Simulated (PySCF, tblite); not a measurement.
# C6H13NO2Si: geometry, infrared bands and NMR shifts, part 2 of 2

tblite 0.8.0 and PySCF 2.14.0. Atoms count from 0. The steps go on from the part before.

**3. Harmonic vibrations with GFN2-xTB**

What the job is given:

```
{"job": {"kind": "ir", "xc": "GFN2-xTB", "basis": "xTB"}, "charge": 0, "multiplicity": 1}
C      2.786533     0.810304    -1.215040
C      2.167818    -0.346464    -1.075926
C      2.078611    -1.106653     0.210538
O      0.754903    -1.376533     0.586991
Si    -0.403473    -0.324219     1.042716
N      0.374935     1.119707     1.619597
O     -1.226157    -0.999712     2.273437
C     -1.744233    -0.059298    -0.267252
C     -1.570396    -0.269524    -1.564421
C     -3.060589     0.430918     0.257263
H      3.299739     1.280110    -0.391212
H      2.825556     1.327866    -2.158539
H      1.659751    -0.807586    -1.910943
H      2.568059    -2.082443     0.095176
H      2.581952    -0.549957     1.009224
H     -0.203597     1.808512     2.073219
H      1.005471     1.585590     0.986890
H     -0.746160    -1.351680     3.018945
H     -2.358956    -0.103197    -2.284016
H     -0.636729    -0.625965    -1.963097
H     -3.809056     0.486737    -0.530648
H     -3.406966    -0.237772     1.041418
H     -2.941769     1.418244     0.701633
```

Output:

```text
mode    cm-1     km/mol
  1     -34.8      0.15
  2      18.4      0.16
  3      55.1      0.71
  4     102.2      3.34
  5     112.1      0.97
  6     141.7      2.11
  7     147.3      1.29
  8     153.1      0.68
  9     198.8     15.84
 10     209.4      5.10
 11     252.9     22.50
 12     262.6     12.18
 13     284.7     97.40
 14     328.7     25.33
 15     360.5     16.12
 16     398.2     17.24
 17     419.6      7.11
 18     440.9     25.70
 19     600.2     92.04
 20     621.0    139.22
 21     651.7     55.30
 22     678.2      0.36
 23     754.4     72.93
 24     805.3      8.63
 25     855.0    287.80
 26     866.0    175.62
 27     898.1      7.76
 28     900.9     11.11
 29     920.1     34.41
 30     923.8    249.51
 31     965.7     10.71
 32     973.9     12.54
 33    1018.7     15.65
 34    1025.2     32.04
 35    1041.0      2.79
 36    1119.2    160.60
 37    1141.0    132.87
 38    1224.7      9.59
 39    1227.8      4.38
 40    1263.7      5.03
 41    1325.4      3.71
 42    1394.7      1.01
 43    1411.5      0.18
 44    1421.9      5.61
 45    1461.9      0.57
 46    1476.3      4.25
 47    1491.0      5.92
 48    1527.6     56.96
 49    1693.9      7.89
 50    1716.8      3.74
 51    2892.6     36.32
 52    2911.5     50.49
 53    3002.9     37.73
 54    3018.9     44.37
 55    3038.3     17.27
 56    3062.7     70.17
 57    3074.0     15.77
 58    3093.8     23.62
 59    3122.8     39.26
 60    3123.6     43.30
 61    3480.4      2.11
 62    3511.7      0.56
 63    3665.1     14.54
```

The strongest bands and the atoms that carry them (share of the mass-weighted mode):

```
cm⁻¹  km/mol                                atoms
 285    97.4                    H17 31 %, O6 24 %
 600    92.0          N5 21 %, H15 20 %, H16 20 %
 621   139.2          H15 18 %, H16 16 %, O3 12 %
 855   287.8                   H17 48 %, Si4 18 %
 866   175.6          Si4 31 %, N5 28 %, H17 22 %
 924   249.5                    Si4 40 %, O6 29 %
1119   160.6            C2 32 %, O3 31 %, C1 10 %
1141   132.9  C2 35 %, O3 22 %, C1 13 %, H12 12 %
```

**4. Shielding tensors: PBE0/pcSseg-1**

Same as in step 3 but for these lines:

```diff
@@ -1,2 +1,2 @@
-{"job": {"kind": "ir", "xc": "GFN2-xTB", "basis": "xTB"}, "charge": 0, "multiplicity": 1}
+{"job": {"kind": "nmr", "xc": "PBE0", "basis": "pcSseg-1"}, "charge": 0, "multiplicity": 1}
 C      2.786533     0.810304    -1.215040
```

With the program's defaults for keys left out, this is: GIAO PBE0/pcSseg-1 NMR shielding, non-relativistic, gas phase.

Output:

```text
coarse grid: 19440 points
cycle   1  E = -730.2593898535  dE =  1.315e+00  |g| = 1.023e+00  |ddm| = 4.307e+00
cycle   2  E = -730.1024609547  dE =  1.569e-01  |g| = 1.392e+00  |ddm| = 1.727e+00
cycle   3  E = -730.4557218343  dE = -3.533e-01  |g| = 1.363e-01  |ddm| = 1.103e+00
cycle   4  E = -730.4591758339  dE = -3.454e-03  |g| = 4.616e-02  |ddm| = 1.308e-01
cycle   5  E = -730.4596036930  dE = -4.279e-04  |g| = 1.392e-02  |ddm| = 4.157e-02
cycle   6  E = -730.4596403489  dE = -3.666e-05  |g| = 4.267e-03  |ddm| = 1.382e-02
cycle   7  E = -730.4596440999  dE = -3.751e-06  |g| = 9.242e-04  |ddm| = 3.792e-03
final grid: 182424 points
cycle   8  E = -730.5373122991  dE = -4.506e-05  |g| = 1.341e-02  |ddm| = 3.324e-02
cycle   9  E = -730.5372800189  dE =  3.228e-05  |g| = 1.882e-02  |ddm| = 2.177e-02
cycle  10  E = -730.5373494025  dE = -6.938e-05  |g| = 1.779e-03  |ddm| = 1.294e-02
cycle  11  E = -730.5373500747  dE = -6.722e-07  |g| = 2.305e-04  |ddm| = 1.478e-03
cycle  12  E = -730.5373500827  dE = -8.003e-09  |g| = 1.319e-04  |ddm| = 2.871e-04
cycle  13  E = -730.5373500860  dE = -3.349e-09  |g| = 4.156e-05  |ddm| = 1.287e-04
cycle  14  E = -730.5373500864  dE = -3.702e-10  |g| = 9.887e-06  |ddm| = 3.937e-05
converged SCF energy = -730.5373500864

GIAO shielding tensors (ppm)
atom      isotropic    diamagn.    paramagn.     s11        s22        s33       span
  0 C       64.194     256.026    -191.832    -46.306     76.529    162.358    208.664
  1 C       37.131     261.068    -223.937    -85.340     41.290    155.443    240.782
  2 C      117.974     242.895    -124.921     94.858    110.396    148.667     53.809
  3 O      275.451     402.079    -126.628    238.776    272.797    314.781     76.005
  4 Si     391.771     884.253    -492.482    376.741    391.950    406.624     29.883
  5 N      239.126     324.778     -85.652    212.422    242.523    262.433     50.011
  6 O      278.787     389.381    -110.594    255.786    275.485    305.091     49.304
  7 C       32.315     269.246    -236.931    -83.314      9.433    170.827    254.141
  8 C       56.092     257.024    -200.932    -55.584     73.712    150.148    205.732
  9 C      160.500     246.349     -85.849    144.670    150.963    185.866     41.197
 10 H       26.308      31.843      -5.534     22.502     26.354     30.069      7.566
 11 H       26.350      30.679      -4.329     23.359     25.538     30.154      6.795
 12 H       25.166      34.468      -9.301     22.142     25.489     27.869      5.727
 13 H       26.955      28.138      -1.183     22.363     26.047     32.456     10.093
 14 H       27.200      31.573      -4.373     23.800     25.645     32.155      8.354
 15 H       30.968      33.454      -2.486     24.178     26.941     41.786     17.607
 16 H       31.416      37.615      -6.199     23.552     28.678     42.017     18.465
 17 H       29.680      31.863      -2.183     21.928     23.984     43.128     21.199
 18 H       25.909      32.721      -6.812     23.442     25.133     29.152      5.710
 19 H       26.325      37.061     -10.736     23.372     25.282     30.320      6.949
 20 H       30.065      29.391       0.674     26.259     28.534     35.402      9.143
 21 H       29.302      28.760       0.542     24.034     30.029     33.842      9.808
 22 H       29.940      30.160      -0.219     25.780     29.277     34.764      8.985
```

It took 2.2 min on 1 thread of Arm Neoverse N1, shared host; peak memory 1.1 GiB.

The references, computed at this level on geometries of the same kind, shield at (ppm): 1H TMS 31.72, 13C TMS 186.9, 29Si TMS 349.2, 15N NH3 267.7, 17O H2O 336.1. Their shielding less the atom's gives the shift. The references are single molecules in the gas phase, so shifts against H2O, NH3, PH3, H3PO4 or CFCl3 are not on the usual liquid scales and can be off by tens of ppm. Atoms listed in one row are averaged.

| atoms | environment | σ (ppm) | δ (ppm) | δ scaled to CDCl3 |
| --- | --- | --- | --- | --- |
| C7 | fully substituted alkene carbon | 32.3 | 154.6 | 149.0 |
| C1 | alkene CH | 37.1 | 149.8 | 144.3 |
| C8 | terminal =CH2 carbon | 56.1 | 130.8 | 125.8 |
| C0 | terminal =CH2 carbon | 64.2 | 122.7 | 117.9 |
| C2 | allylic sp3 CH2 bonded to O | 118.0 | 69.0 | 65.4 |
| C9 | allylic methyl carbon | 160.5 | 26.4 | 23.9 |
| H12 | hydrogen on an alkene CH | 25.17 | 6.55 | 6.28 |
| H18 | hydrogen on a terminal =CH2 carbon | 25.91 | 5.81 | 5.58 |
| H10 | hydrogen on a terminal =CH2 carbon | 26.31 | 5.41 | 5.20 |
| H19 | hydrogen on a terminal =CH2 carbon | 26.32 | 5.39 | 5.19 |
| H11 | hydrogen on a terminal =CH2 carbon | 26.35 | 5.37 | 5.16 |
| H13 | hydrogen on an allylic sp3 CH2 bonded to O | 26.96 | 4.76 | 4.59 |
| H14 | hydrogen on an allylic sp3 CH2 bonded to O | 27.20 | 4.52 | 4.36 |
| H17 | hydrogen on an oxygen bonded to Si | 29.68 | 2.04 | – |
| H20, H21, H22 | hydrogen on an allylic methyl carbon | 29.77 | 1.95 | 1.94 |
| H15, H16 | hydrogen on a nitrogen bonded to Si | 31.19 | 0.52 | – |
| O3 | oxygen bonded to C, Si | 275.5 | 60.6 | – |
| O6 | oxygen bonded to Si, H | 278.8 | 57.3 | – |
| Si4 | silicon bonded to C, N, 2 O | 391.8 | -42.6 | – |
| N5 | nitrogen bonded to Si, 2 H | 239.1 | 28.6 | – |

The scaled column applies a straight-line fit of computed shieldings to shifts measured in CDCl3 (root-mean-square error 0.16 ppm for H, 1.9 ppm for C).

The run also stored atomic charges by several schemes (e):

```
atoms  Mulliken    IAO  Hirshfeld  ESP fit
   C0     -0.15  -0.32      -0.09    -0.52
   C1     -0.32  -0.15      -0.04    -0.14
   C2      0.16  -0.05       0.01     0.15
   O3     -0.65  -0.64      -0.23    -0.52
  Si4      1.29   1.49       0.49     0.97
   N5     -0.65  -0.87      -0.33    -1.02
   O6     -0.55  -0.79      -0.31    -0.74
   C7     -0.61  -0.29      -0.09     0.05
   C8     -0.10  -0.30      -0.11    -0.52
   C9     -0.20  -0.42      -0.12    -0.40
```

Mayer bond orders: C0–C1 1.96, C1–C2 1.05, C2–O3 0.87, O3–Si4 0.96, Si4–N5 1.01, Si4–O6 1.09, Si4–C7 0.78, C7–C8 2.00, C7–C9 1.05.

The fields below are evaluated on a grid from the run's orbitals.

Frontier orbitals at PBE0/pcSseg-1, with the share of their density that lies nearest to each atom:

```
orbital  energy (eV)                                               lies on
   HOMO        -7.06                       N5 27 %; C7, C8 about 25 % each
   LUMO        -0.16  C0, C1 about 28 % each; H10, H11, H12 about 8 % each
```

ELF in a plane through or near 7 of the atoms.

Ten even steps from '0' (0.00) to '9' (1.00):
```
0000000000000000000000000000
0000000000000000000000000000
0000000000000000000000000000
0000000000000000100000000000
0000000000000002432100000000
0000000474000002677510000000
0000004999200115888610000000
0000004999402212364004730000
0000000488425478020189992000
0000011168413403884499982000
0000345557500138945668730000
0001578812520003514757630000
0000455569830255685149993000
0000011148810897336006971000
0000000003200886799800000000
0000000000000121699920000000
0000000000000000289500000000
0000000000000000000000000000
0000000000000000000000000000
0000000000000000000000000000
```
The map spans 12.5 Å across and 11.0 Å up, centred on the molecule. Atoms in the plane (x, y in Å): C1 (-2.3, -0.7), Si4 (0.6, 0.9), C7 (1.7, -0.6), C8 (1.2, -1.9), H14 (-2.4, 1.4), H18 (1.9, -2.7), H21 (3.5, 0.4).

log10 of the density (e/Å³) in the same plane.

Values, 10 rows by 14 columns:
```
-4.0 -4.0 -4.0 -4.0 -4.0 -4.0 -4.0 -4.0 -4.0 -4.0 -4.0 -4.0 -4.0 -4.0
-4.0 -4.0 -4.0 -4.0 -4.0 -4.0 -4.0 -3.7 -3.2 -3.5 -4.0 -4.0 -4.0 -4.0
-4.0 -4.0 -4.0 -3.4 -2.8 -2.9 -2.6 -1.8 -0.9 -1.2 -2.4 -4.0 -4.0 -4.0
-4.0 -4.0 -3.3 -1.8 -0.7 -1.2 -1.2 -0.7  0.2  0.0 -1.6 -2.6 -3.5 -4.0
-4.0 -4.0 -2.6 -1.5 -0.2 -0.3 -0.3  1.3 -0.2 -0.9 -0.6 -0.7 -2.1 -3.9
-4.0 -3.4 -1.8 -0.9  0.1 -0.3 -1.1 -0.7  0.1  0.1  0.0 -0.4 -1.9 -3.5
-4.0 -3.4 -1.8 -0.9 -0.1 -0.3 -1.5 -0.5  0.3 -0.1 -0.6 -0.7 -1.9 -3.6
-4.0 -4.0 -2.9 -2.2 -1.8 -1.7 -1.7 -0.5 -0.1  0.2 -1.6 -2.2 -3.0 -4.0
-4.0 -4.0 -4.0 -4.0 -3.8 -3.7 -3.2 -2.4 -1.8 -1.5 -2.5 -3.6 -4.0 -4.0
-4.0 -4.0 -4.0 -4.0 -4.0 -4.0 -4.0 -4.0 -3.8 -3.7 -4.0 -4.0 -4.0 -4.0
```
The map spans 12.5 Å across and 11.0 Å up, centred on the molecule. Atoms in the plane (x, y in Å): C1 (-2.3, -0.7), Si4 (0.6, 0.9), C7 (1.7, -0.6), C8 (1.2, -1.9), H14 (-2.4, 1.4), H18 (1.9, -2.7), H21 (3.5, 0.4).

On the surface of density 0.002 e/bohr³ the electrostatic potential runs from -1.44 V near O6 to 1.67 V near H17.

**5. Outcome**

What follows sums up all 2 parts.

| quantity | value |
| --- | --- |
| strongest single infrared mode (GFN2-xTB) | 855 cm⁻¹, 288 km/mol |
| zero-point energy (GFN2-xTB) | 114.8 kcal/mol |
| 13C shifts against TMS (PBE0/pcSseg-1) | 154.6, 149.8, 130.8, 122.7, 69.0, 26.4 ppm |
| 1H shifts against TMS (PBE0/pcSseg-1, means over atoms taken as alike) | 6.55, 5.81, 5.41, 5.39, 5.37, 4.76, 4.52, 2.04, 1.95, 0.52 ppm |
| 17O shifts against H2O (PBE0/pcSseg-1) | 60.6, 57.3 ppm |
| 29Si shifts against TMS (PBE0/pcSseg-1) | -42.6 ppm |
| 15N shifts against NH3 (PBE0/pcSseg-1) | 28.6 ppm |
| surface potential, least and greatest | -1.44 V and 1.67 V |

**Reading.** Relaxing lowered the energy by 1.202 eV in 264 steps; the close pair that moved most is O3–Si4, from 1.737 to 1.630 Å. The lowest mode is imaginary (35i cm⁻¹), so the xTB geometry is not a minimum. Unscaled tight-binding wavenumbers are off by several per cent, some by more. Its intensities can rank the bands wrongly. The most deshielded hydrogen is H12 (hydrogen on an alkene CH), at 6.55 ppm: olefinic region. At PBE0/pcSseg-1: The largest span, 254 ppm, is at C7, where the paramagnetic term is -237 ppm.
